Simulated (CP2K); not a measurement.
# BH2BrO2 (SMILES OB(O)Br): AM1

What is the energy change on altering one bond length of BH2BrO2 at AM1? 

The results are computed with CP2K 2026.2.

### 1 The molecule

BH2BrO2 has 6 atoms, charge 0, and is taken as a singlet. SMILES: `OB(O)Br`. The coordinates come from a PBE0-D4/def2-TZVP relaxation. This is one conformer, not always the lowest.

Bond lengths: O1–B2 1.354 Å, B2–O3 1.347 Å, B2–Br4 1.936 Å, O1–H5 0.960 Å, O3–H6 0.962 Å. Angles: O1–B2–O3 121.5°, O1–B2–Br4 120.8°, O3–B2–Br4 117.8°, B2–O1–H5 113.7°, B2–O3–H6 112.1°.

### 2 Energy and gradient at AM1

job.inp

```
&GLOBAL
    PROJECT job
    RUN_TYPE ENERGY_FORCE
    PRINT_LEVEL MEDIUM
&END GLOBAL
&FORCE_EVAL
    METHOD Quickstep
    &DFT
        CHARGE 0
        MULTIPLICITY 1
        &QS
            METHOD AM1
            EPS_DEFAULT 1.0E-10
            &SE
                &COULOMB
                    CUTOFF [angstrom] 50
                    RC_RANGE [angstrom] 0
                &END COULOMB
                &EXCHANGE
                    CUTOFF [angstrom] 50
                    RC_RANGE [angstrom] 0
                &END EXCHANGE
            &END SE
        &END QS
        &POISSON
            PERIODIC NONE
            POISSON_SOLVER ANALYTIC
        &END POISSON
        &SCF
            SCF_GUESS ATOMIC
            EPS_SCF 1.0E-07
            MAX_SCF 50
            &OT ON
                MINIMIZER DIIS
                PRECONDITIONER FULL_ALL
            &END OT
            &OUTER_SCF
                EPS_SCF 1.0E-07
                MAX_SCF 10
            &END OUTER_SCF
        &END SCF
        &PRINT
            &MOMENTS
                PERIODIC F
                REFERENCE COM
                MAX_MOMENT 1
            &END MOMENTS
            &MO_CUBES
                NLUMO 5
                NHOMO -1
                WRITE_CUBE F
            &END MO_CUBES
            &HIRSHFELD OFF
            &END HIRSHFELD
        &END PRINT
    &END DFT
    &SUBSYS
        &CELL
            ABC [angstrom] 13.1 12.1 12.7
            PERIODIC NONE
        &END CELL
        &COORD
            O      0.519800     0.855600    -0.555500
            B     -0.165400    -0.158400     0.024500
            O      0.328800    -0.823900     1.085700
            Br    -1.897400    -0.698400    -0.652400
            H      0.065300     1.251400    -1.302300
            H      1.190900    -0.490300     1.353800
        &END COORD
        &TOPOLOGY
            &CENTER_COORDINATES
            &END CENTER_COORDINATES
        &END TOPOLOGY
    &END SUBSYS
    &PRINT
        &FORCES ON
        &END FORCES
    &END PRINT
&END FORCE_EVAL
```

On the command line:

```console
OMP_NUM_THREADS=1 cp2k.psmp job.inp > job.out
```

What it wrote, shortened:

```text
CP2K| version string:                                       CP2K version 2026.2
[...]
 GLOBAL| Method name                                                        CP2K
[...]
 GLOBAL| Run type                                                   ENERGY_FORCE
[...]
                             - Atoms:                                          6
[...]
                             - Spherical basis functions:                     18
[...]
 Number of electrons:                                                         24
[...]
     1 OT DIIS     0.15E+00    0.0     0.51377076       -36.5615451051 -3.66E+01
[...]
     3 OT DIIS     0.15E+00    0.0     0.00000006       -40.2526691143 -2.25E-12
  *** SCF run converged in     3 steps ***
  Core-core repulsion energy [eV]:                           1351.74891887281092
  Core Hamiltonian energy [eV]:                             -1817.58936950247335
  Two-electron integral energy [eV]:                        -1258.98075978005113
  Electronic energy [eV]:                                   -2447.07974939249880
  Total energy [eV]:                                        -1095.33083051968788
  Atomic reference energy [eV]:                              1087.75159025422295
  Heat of formation [kcal/mol]:                              -174.78144651911194
[...]
 SE_DIPOLE| Moment [Debye]         -1.30253165      -1.38492784       0.52767501
 SE_DIPOLE| Derivative [a.u.]       0.00000000       0.00000000       0.00000000
 *** WARNING in qs_scf_post_se.F:140 :: Printing of MO cube files not ***
 *** implemented for Semi-Empirical method.                           ***
 ENERGY| Total FORCE_EVAL ( QS ) energy [hartree]            -40.252669114282725
 FORCES| Atomic forces [hartree/bohr]
 FORCES|   Atom     x               y               z               |f|
 FORCES|      1  2.27784082E-02 -1.78352107E-03  1.83143385E-02   2.92822782E-02
 FORCES|      2 -2.52477539E-02 -4.42152323E-03 -1.35255790E-02   2.89817223E-02
 FORCES|      3  3.29596937E-03  7.55434620E-03 -5.62645494E-03   9.97940658E-03
 FORCES|      4  6.25747398E-03 -5.61185830E-06  4.52079149E-03   7.71968703E-03
 FORCES|      5 -6.65120454E-03 -6.74576816E-03  2.34819101E-03   9.76001593E-03
 FORCES|      6 -4.32893102E-04  5.40207813E-03 -6.03128705E-03   8.10840725E-03
 FORCES| Sum     4.71844785E-16 -5.72458747E-16  1.16573418E-15
 FORCES| Total atomic force                                       1.38176796E-15
[...]
```

Run time: 1.7 s. Hardware: 1 thread of Intel Xeon Platinum 8488C (Sapphire Rapids), shared host; peak memory 0.19 GiB.

### 3 The distorted shape

qs.inp

```
&GLOBAL
 PROJECT_NAME qs
 RUN_TYPE ENERGY_FORCE
 PRINT_LEVEL MEDIUM
&END

&FORCE_EVAL
 METHOD Quickstep
 &DFT
  CHARGE 0
  MULTIPLICITY 1
  &QS
   METHOD AM1
   EPS_DEFAULT 1.0E-10
   &SE
    &COULOMB
     CUTOFF [angstrom] 50
     RC_RANGE [angstrom] 0
    &END
    &EXCHANGE
     CUTOFF [angstrom] 50
     RC_RANGE [angstrom] 0
    &END
   &END
  &END
  &POISSON
   PERIODIC NONE
   POISSON_SOLVER ANALYTIC
  &END
  &SCF
   SCF_GUESS ATOMIC
   EPS_SCF 1.0E-07
   MAX_SCF 50
   &OT ON
    MINIMIZER DIIS
    PRECONDITIONER FULL_ALL
   &END
   &OUTER_SCF
    EPS_SCF 1.0E-07
    MAX_SCF 10
   &END
  &END
  &PRINT
   &MOMENTS
    PERIODIC F
    REFERENCE COM
    MAX_MOMENT 1
   &END
   &MO_CUBES
    NLUMO 5
    NHOMO -1
    WRITE_CUBE F
   &END
   &HIRSHFELD OFF
   &END
  &END
 &END
 &SUBSYS
  &CELL
   ABC [angstrom] 13.3 12.3 13
   PERIODIC NONE
  &END
  &COORD
   O      0.346822     1.088535    -0.926937
   B     -0.338378     0.074535    -0.346937
   O      0.328800    -0.823900     1.085700
   Br    -2.070378    -0.465465    -1.023837
   H     -0.107678     1.484335    -1.673737
   H      1.190900    -0.490300     1.353800
  &END
  &TOPOLOGY
   &CENTER_COORDINATES
   &END
  &END
 &END
 &PRINT
  &FORCES ON
  &END
 &END
&END
```

On the command line:

```console
OMP_NUM_THREADS=1 cp2k.psmp qs.inp > qs.out
```

What it wrote, shortened:

```text
CP2K| version string:                                       CP2K version 2026.2
[...]
 GLOBAL| Method name                                                        CP2K
[...]
 GLOBAL| Run type                                                   ENERGY_FORCE
[...]
                             - Atoms:                                          6
[...]
                             - Spherical basis functions:                     18
[...]
 Number of electrons:                                                         24
[...]
     1 OT DIIS     0.15E+00    0.0     0.50919555       -36.6019420393 -3.66E+01
[...]
     3 OT DIIS     0.15E+00    0.0     0.00000009       -40.1581742154 -3.35E-12
  *** SCF run converged in     3 steps ***
  Core-core repulsion energy [eV]:                           1255.59065332900104
  Core Hamiltonian energy [eV]:                             -1813.16273488798697
  Two-electron integral energy [eV]:                        -1070.37482399116288
  Electronic energy [eV]:                                   -2348.35014688356796
  Total energy [eV]:                                        -1092.75949355456737
  Atomic reference energy [eV]:                              1087.75159025422295
  Heat of formation [kcal/mol]:                              -115.48500274496917
[...]
 SE_DIPOLE| Moment [Debye]         -0.45934571      -2.19258254       1.99104977
 SE_DIPOLE| Derivative [a.u.]       0.00000000       0.00000000       0.00000000
 *** WARNING in qs_scf_post_se.F:140 :: Printing of MO cube files not ***
 *** implemented for Semi-Empirical method.                           ***
 ENERGY| Total FORCE_EVAL ( QS ) energy [hartree]            -40.158174215431991
 FORCES| Atomic forces [hartree/bohr]
 FORCES|   Atom     x               y               z               |f|
 FORCES|      1  1.79353289E-02 -2.16700987E-02  3.58865022E-02   4.55972613E-02
 FORCES|      2  2.49454147E-02 -4.04529055E-02  6.08258532E-02   7.71912928E-02
 FORCES|      3 -4.29409436E-02  6.18531863E-02 -9.64736289E-02   1.22380155E-01
 FORCES|      4  2.05591737E-02 -1.92881537E-03  1.68691330E-02   2.66639757E-02
 FORCES|      5 -8.35353944E-03 -5.87237145E-03  1.96257135E-04   1.02129763E-02
 FORCES|      6 -1.21454341E-02  8.07100460E-03 -1.73041165E-02   2.26292981E-02
 FORCES| Sum    -1.31838984E-15 -7.00828284E-16 -1.38777878E-17
 FORCES| Total atomic force                                       1.49315259E-15
[...]
```

Run time: 1.5 s. Hardware: 1 thread of Intel Xeon Platinum 8488C (Sapphire Rapids), shared host; peak memory 0.19 GiB.

### 4 Results

Level: AM1.

```
                                                         quantity            value
                                        first shape: total energy     -40.25267 Eh
                                       first shape: dipole moment           1.97 D
           first shape: heat of formation at this unrelaxed shape  -174.8 kcal/mol
                            first shape: largest force on an atom       1.506 eV/Å
                                    distorted shape: total energy     -40.15817 Eh
                                   distorted shape: dipole moment           3.00 D
       distorted shape: heat of formation at this unrelaxed shape  -115.5 kcal/mol
                        distorted shape: largest force on an atom       6.293 eV/Å
energy change with the B2–O3 bond stretched from 1.347 to 1.818 Å         2.571 eV
```

**Reading.** With the B2–O3 bond stretched from 1.347 to 1.818 Å the energy rises by 2.57 eV (248 kJ/mol). The first shape isn't relaxed at this level, so the change isn't measured from a minimum. The largest force (first shape) is 1.51 eV/Å: the shape isn't a stationary point for this species at this level.
